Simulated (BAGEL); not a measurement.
# GeH3O2F (SMILES [OH][GeH]([OH])[F]): HF/STO-3G (density fitting with qzvpp-jkfit)

What is the energy change on altering one bond length of GeH3O2F at HF/STO-3G (density fitting with qzvpp-jkfit)? 

The results are computed with BAGEL 1.2.2.

6 further runs of the same task are left out: 3 that didn't finish, 3 set aside as unsound or not needed.

## 1. The molecule

GeH3O2F: 7 atoms, total charge 0, spin state singlet. As SMILES, `[OH][GeH]([OH])[F]`. The shape is that of a PBE0-D4/def2-TZVP optimisation. This is one conformer, not always the lowest.

Bond lengths: O1–Ge2 1.758 Å, Ge2–O3 1.748 Å, Ge2–F4 1.736 Å, O1–H5 0.961 Å, Ge2–H6 1.522 Å, O3–H7 0.961 Å. Angles: O1–Ge2–O3 108.4°, O1–Ge2–F4 104.7°, O3–Ge2–F4 110.1°, O1–Ge2–H6 116.0°, O3–Ge2–H6 108.9°, F4–Ge2–H6 108.5°, Ge2–O1–H5 112.4°, Ge2–O3–H7 112.8°.

## 2. The energy at HF/STO-3G (density fitting with qzvpp-jkfit)

job.json

```json
{ "bagel" : [

{
  "title" : "molecule",
  "basis" : "sto-3g",
  "df_basis" : "qzvpp-jkfit",
  "angstrom" : true,
  "geometry" : [
    { "atom" : "O", "xyz" : [      -0.352900,       1.140300,      -0.859300 ] },
    { "atom" : "Ge", "xyz" : [      -0.107500,      -0.026800,       0.432400 ] },
    { "atom" : "O", "xyz" : [       1.518200,      -0.656000,       0.307600 ] },
    { "atom" : "F", "xyz" : [      -1.260300,      -1.284500,       0.113200 ] },
    { "atom" : "H", "xyz" : [      -1.209200,       1.041800,      -1.283900 ] },
    { "atom" : "H", "xyz" : [      -0.331400,       0.485800,       1.847500 ] },
    { "atom" : "H", "xyz" : [       1.804400,      -0.768700,      -0.603100 ] }
  ]
},

{ "title" : "hf" },

{ "title" : "print", "file" : "orbitals.molden", "orbitals" : true }

]}
```

Run with:

```
BAGEL_NUM_THREADS=1 BAGEL job.json > job.out
```

Output:

```text
* using 1 threads per process

  ===============================================================
  ===============================================================

  *** Geometry ***

  { "atom" : "O", "xyz" : [     -0.666884,      2.154855,     -1.623842 ] },
  { "atom" : "Ge", "xyz" : [     -0.203146,     -0.050645,      0.817118 ] },
  { "atom" : "O", "xyz" : [      2.868982,     -1.239660,      0.581280 ] },
  { "atom" : "F", "xyz" : [     -2.381622,     -2.427353,      0.213917 ] },
  { "atom" : "H", "xyz" : [     -2.285057,      1.968717,     -2.426219 ] },
  { "atom" : "H", "xyz" : [     -0.626255,      0.918029,      3.491269 ] },
  { "atom" : "H", "xyz" : [      3.409822,     -1.452632,     -1.139694 ] },

  Number of auxiliary basis functions:      551

  Since a DF basis is specified, we compute 2- and 3-index integrals:
    o Being stored without compression. Storage requirement is 0.006 GB

  Number of basis functions:       36
  Number of electrons      :       60

    * METHOD: MOLECULE                             0.20

  *** RHF ***

  === Nuclear Repulsion ===
   327.3279150658

      * DIIS with orbital gradients will be used.

  === RHF iteration (sto-3g) ===
      0      -2299.12763057          0.01578269           0.03
      1      -2299.24494121          0.00314191           0.03
      2      -2299.24995714          0.00084420           0.03
      3      -2299.25060388          0.00018887           0.03
      4      -2299.25063639          0.00004577           0.03
      5      -2299.25063856          0.00000592           0.03
      6      -2299.25063859          0.00000201           0.03
      7      -2299.25063860          0.00000068           0.03
      8      -2299.25063860          0.00000016           0.03
      9      -2299.25063860          0.00000004           0.03
     10      -2299.25063860          0.00000001           0.03
     11      -2299.25063860          0.00000000           0.03
    * SCF iteration converged.

    * Permanent dipole moment:
           (    0.323173,    -0.135848,     0.165981) a.u.

    * METHOD: HF                                   0.49

    * METHOD: PRINT                                0.00

  ===============================================================
```

Wall time 0.86 s (1 thread of Arm Neoverse V2, shared host); peak memory 0.081 GiB.

## 3. The distorted shape at the same level

hf.json

```json
{ "bagel" : [

{
  "title" : "molecule",
  "basis" : "sto-3g",
  "df_basis" : "qzvpp-jkfit",
  "angstrom" : true,
  "geometry" : [
    { "atom" : "O", "xyz" : [    0.569370,    2.146492,   -0.603932 ] },
    { "atom" : "Ge", "xyz" : [    0.814770,    0.979392,    0.687768 ] },
    { "atom" : "O", "xyz" : [    2.440470,    0.350192,    0.562968 ] },
    { "atom" : "F", "xyz" : [   -1.260300,   -1.284500,    0.113200 ] },
    { "atom" : "H", "xyz" : [   -0.286930,    2.047992,   -1.028532 ] },
    { "atom" : "H", "xyz" : [    0.590870,    1.491992,    2.102868 ] },
    { "atom" : "H", "xyz" : [    2.726670,    0.237492,   -0.347732 ] }
  ]
},
{
  "title" : "hf"
},
{
  "title" : "print",
  "file" : "orbitals.molden",
  "orbitals" : true
}

]}
```

Run with:

```
BAGEL_NUM_THREADS=1 BAGEL hf.json > hf.out
```

Output:

```text
* using 1 threads per process

  ===============================================================
  ===============================================================

  *** Geometry ***

  { "atom" : "O", "xyz" : [      1.075953,      4.056282,     -1.141266 ] },
  { "atom" : "Ge", "xyz" : [      1.539692,      1.850783,      1.299693 ] },
  { "atom" : "O", "xyz" : [      4.611820,      0.661767,      1.063855 ] },
  { "atom" : "F", "xyz" : [     -2.381622,     -2.427353,      0.213917 ] },
  { "atom" : "H", "xyz" : [     -0.542219,      3.870144,     -1.943644 ] },
  { "atom" : "H", "xyz" : [      1.116582,      2.819456,      3.973845 ] },
  { "atom" : "H", "xyz" : [      5.152660,      0.448795,     -0.657118 ] },

  Number of auxiliary basis functions:      551

  Since a DF basis is specified, we compute 2- and 3-index integrals:
    o Being stored without compression. Storage requirement is 0.006 GB

  Number of basis functions:       36
  Number of electrons      :       60

    * METHOD: MOLECULE                             0.20

  *** RHF ***

  === Nuclear Repulsion ===
   278.7694746998

      * DIIS with orbital gradients will be used.

  === RHF iteration (sto-3g) ===
      0      -2298.70011032          0.01402364           0.04
      1      -2298.56531152          0.01451251           0.03
      2      -2298.87613484          0.00824578           0.03
      3      -2298.94735656          0.00226734           0.03
      4      -2298.95034311          0.00121012           0.03
      5      -2298.95078242          0.00089365           0.03
      6      -2298.95117508          0.00046261           0.03
      7      -2298.95131558          0.00003961           0.03
      8      -2298.95131741          0.00001747           0.03
      9      -2298.95131801          0.00001347           0.03
     10      -2298.95131875          0.00000998           0.03
     11      -2298.95131944          0.00000516           0.03
     12      -2298.95131964          0.00000145           0.03
     13      -2298.95131965          0.00000092           0.03
     14      -2298.95131965          0.00000036           0.03
     15      -2298.95131965          0.00000008           0.03
     16      -2298.95131965          0.00000003           0.03
     17      -2298.95131965          0.00000002           0.04
     18      -2298.95131965          0.00000002           0.03
     19      -2298.95131965          0.00000002           0.03
     20      -2298.95131965          0.00000001           0.03
     21      -2298.95131965          0.00000001           0.03
    * SCF iteration converged.

    * Permanent dipole moment:
           (   -0.228720,    -0.734734,     0.150752) a.u.

    * METHOD: HF                                   0.82

    * METHOD: PRINT                                0.00

  ===============================================================
```

Wall time 1.2 s (1 thread of Arm Neoverse V2, shared host); peak memory 0.081 GiB.

## 4. What came out

At HF/STO-3G (density fitting with qzvpp-jkfit):

| quantity | value |
| --- | --- |
| first shape: total energy | -2299.25064 Eh |
| first shape: dipole moment | 0.99 D |
| first shape: HOMO energy | -9.47 eV |
| first shape: LUMO energy | 10.92 eV |
| first shape: HOMO–LUMO gap | 20.39 eV |
| distorted shape: total energy | -2298.95132 Eh |
| distorted shape: dipole moment | 1.99 D |
| distorted shape: HOMO energy | -4.33 eV |
| distorted shape: LUMO energy | 2.60 eV |
| distorted shape: HOMO–LUMO gap | 6.93 eV |
| energy change with the Ge2–F4 bond stretched from 1.736 to 3.124 Å | 8.145 eV |

One bond (distorted shape) is far stretched, which a spin-restricted single reference describes badly; a broken-symmetry solution may lie lower. With the Ge2–F4 bond stretched from 1.736 to 3.124 Å the energy rises by 8.14 eV (188 kcal/mol). The first shape isn't relaxed at this level, so the change isn't measured from a minimum. A restricted reference can't describe the breaking bond well at this length. The minimal basis adds a large error of its own.
